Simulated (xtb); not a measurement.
**CdN2H4 (Cd(NH2)2) at GFN1-xTB**

What is the vertical singlet–triplet gap of CdN2H4 (Cd(NH2)2) at GFN1-xTB? 

The results are computed with xtb 6.7.1.

1 further run of the same task is left out (set aside as unsound or not needed).

### Step 1. The structure to begin with

CdN2H4: 7 atoms, total charge 0, spin state singlet. SMILES: `[NH2][Cd][NH2]`. The shape comes from GFN1-xTB, which is rough for such elements, and wasn't checked as a minimum.

Bond lengths: Cd1–N2 2.143 Å, Cd1–N5 2.145 Å, N2–H3 1.015 Å, N2–H4 1.016 Å, N5–H6 1.016 Å, N5–H7 1.014 Å. Angles: N2–Cd1–N5 127.8°, Cd1–N2–H3 108.3°, Cd1–N2–H4 101.6°, Cd1–N5–H6 102.2°, Cd1–N5–H7 108.3°, H3–N2–H4 105.2°, H6–N5–H7 105.2°.

### Step 2. Energy and forces at GFN1-xTB

Contents of coord:

```
$coord
     -0.842666673493      0.973360132272      0.000188972612  cd
      0.745837106867      0.035318981269      3.606050980056  n
      0.146359288352      1.334316719337      4.882655463547  h
     -0.204884106432     -1.574897752263      4.041387187386  h
     -0.053063509579     -0.747216606938     -3.583997876181  n
      1.576806375649      0.124703026964     -4.104107197462  h
     -1.368369584103     -0.145584500641     -4.842177529957  h
$end
```

The run is started by

```sh
$ xtb coord --grad --json --gfn 1 -P 1 > out.txt
```

Standard output:

```text
* xtb version 6.7.1
[...]
          :  # basis functions                  20          :
[...]
          :  # electrons                        16          :
[...]
          :  Hamiltonian                  GFN1-xTB          :
[...]
          :  net charge                          0          :
          :  unpaired electrons                  0          :
[...]
   *** convergence criteria satisfied after 10 iterations ***
[...]
         ::                     SUMMARY                     ::
         :::::::::::::::::::::::::::::::::::::::::::::::::::::
         :: total energy              -9.336310203543 Eh    ::
         :: gradient norm              0.000493091177 Eh/a0 ::
         :: HOMO-LUMO gap              2.263947093679 eV    ::
         ::.................................................::
         :: SCC energy                -9.408465254409 Eh    ::
         :: -> electrostatic           0.054458210819 Eh    ::
         :: repulsion energy           0.073663701786 Eh    ::
         :: dispersion energy         -0.001508650920 Eh    ::
         :: halogen bond corr.         0.000000000000 Eh    ::
         :: add. restraining           0.000000000000 Eh    ::
         :: total charge              -0.000000000000 e     ::
         :::::::::::::::::::::::::::::::::::::::::::::::::::::
[...]
         8        2.0000           -0.3535822              -9.6215 (HOMO)
         9                         -0.2703836              -7.3575 (LUMO)
[...]
     #   Z sym  total        # sym  WBO       # sym  WBO       # sym  WBO
 ---------------------------------------------------------------------------
     1  48 cd   1.469 --     2 n    0.706     5 n    0.706
     2   7 n    3.023 --     3 h    0.963     4 h    0.957     1 cd   0.706
                             5 n    0.394
     3   1 h    0.979 --     2 n    0.963
     4   1 h    0.977 --     2 n    0.957
     5   7 n    3.023 --     7 h    0.964     6 h    0.957     1 cd   0.706
                             2 n    0.394
     6   1 h    0.977 --     5 n    0.957
     7   1 h    0.979 --     5 n    0.964
 ---------------------------------------------------------------------------
[...]
          | TOTAL ENERGY               -9.336310203543 Eh   |
          | GRADIENT NORM               0.000493091177 Eh/α |
          | HOMO-LUMO GAP               2.263947093679 eV   |
           -------------------------------------------------
[...]
```

Standard error:

```text
normal termination of xtb
```

Run time: 0.021 s. Hardware: 1 thread of Intel Xeon 6975P-C (Granite Rapids), shared host.

### Step 3. The triplet: the charge distribution at GFN1-xTB

Contents of geom.xyz:

```xyz
7

Cd    -0.445920     0.515080     0.000100
N      0.394680     0.018690     1.908240
H      0.077450     0.706090     2.583790
H     -0.108420    -0.833400     2.138610
N     -0.028080    -0.395410    -1.896570
H      0.834410     0.065990    -2.171800
H     -0.724110    -0.077040    -2.562370
```

The run is started by

```sh
$ xtb geom.xyz -c 0 --uhf 2 --gfn 1 --vfukui > out.txt 2> xtb.err
```

Standard output:

```text
* xtb version 6.7.1
[...]
          :  # basis functions                  20          :
[...]
          :  # electrons                        16          :
[...]
          :  Hamiltonian                  GFN1-xTB          :
[...]
          :  net charge                          0          :
          :  unpaired electrons                  2          :
[...]
   *** convergence criteria satisfied after 9 iterations ***
[...]
         ::                     SUMMARY                     ::
         :::::::::::::::::::::::::::::::::::::::::::::::::::::
         :: total energy              -9.246873761825 Eh    ::
         :: gradient norm              0.073938764689 Eh/a0 ::
         :: HOMO-LUMO gap              3.839886265725 eV    ::
         ::.................................................::
         :: SCC energy                -9.319028812693 Eh    ::
         :: -> electrostatic           0.037574250698 Eh    ::
         :: repulsion energy           0.073663701788 Eh    ::
         :: dispersion energy         -0.001508650920 Eh    ::
         :: halogen bond corr.         0.000000000000 Eh    ::
         :: add. restraining           0.000000000000 Eh    ::
         :: total charge               0.000000000000 e     ::
         :::::::::::::::::::::::::::::::::::::::::::::::::::::
[...]
         9        1.0000           -0.2806754              -7.6376 (HOMO)
        10                         -0.1395622              -3.7977 (LUMO)
[...]
     #   Z sym  total        # sym  WBO       # sym  WBO       # sym  WBO
 ---------------------------------------------------------------------------
     1  48 Cd   1.010 --     2 N    0.452     5 N    0.452
     2   7 N    2.573 --     3 H    0.965     4 H    0.961     1 Cd   0.452
                             5 N    0.185
     3   1 H    1.002 --     2 N    0.965
     4   1 H    0.993 --     2 N    0.961
     5   7 N    2.572 --     7 H    0.965     6 H    0.962     1 Cd   0.452
                             2 N    0.185
     6   1 H    0.994 --     5 N    0.962
     7   1 H    1.002 --     5 N    0.965
 ---------------------------------------------------------------------------
[...]
          | TOTAL ENERGY               -9.246873761825 Eh   |
          | GRADIENT NORM               0.073938764689 Eh/α |
          | HOMO-LUMO GAP               3.839886265725 eV   |
           -------------------------------------------------
[...]
```

Standard error:

```text
normal termination of xtb
```

Wall time 0.025 s (1 thread of Intel Xeon 6975P-C (Granite Rapids), shared host).

Atomic charges (e):

```
atom  Mulliken     CM5
 Cd1    +0.256  +0.450
  N2    -0.484  -0.945
  H3    +0.175  +0.357
  H4    +0.182  +0.364
  N5    -0.484  -0.945
  H6    +0.182  +0.363
  H7    +0.175  +0.357
```

### Step 4. Outcome

At GFN1-xTB:

```
                                        quantity         value
                           singlet: total energy   -9.33631 Eh
                          singlet: dipole moment        4.12 D
                            singlet: HOMO energy      -9.62 eV
                            singlet: LUMO energy      -7.36 eV
                          singlet: HOMO–LUMO gap       2.26 eV
                      singlet: dispersion energy  -3.96 kJ/mol
               singlet: largest force on an atom    0.016 eV/Å
                           triplet: total energy   -9.24687 Eh
                          triplet: dipole moment        1.65 D
            triplet: HOMO energy (partly filled)      -7.64 eV
                            triplet: LUMO energy      -3.80 eV
                      triplet: dispersion energy  -3.96 kJ/mol
vertical energy of the triplet above the singlet      2.434 eV
```

The method runs without spin polarisation, so open shells lack the exchange term that lowers high spin: such gaps come out too high and can have the wrong sign. At this shape the triplet lies 2.43 eV (235 kJ/mol) above the singlet. Mulliken charges (triplet) run from -0.48 on N5 to +0.26 on Cd1.
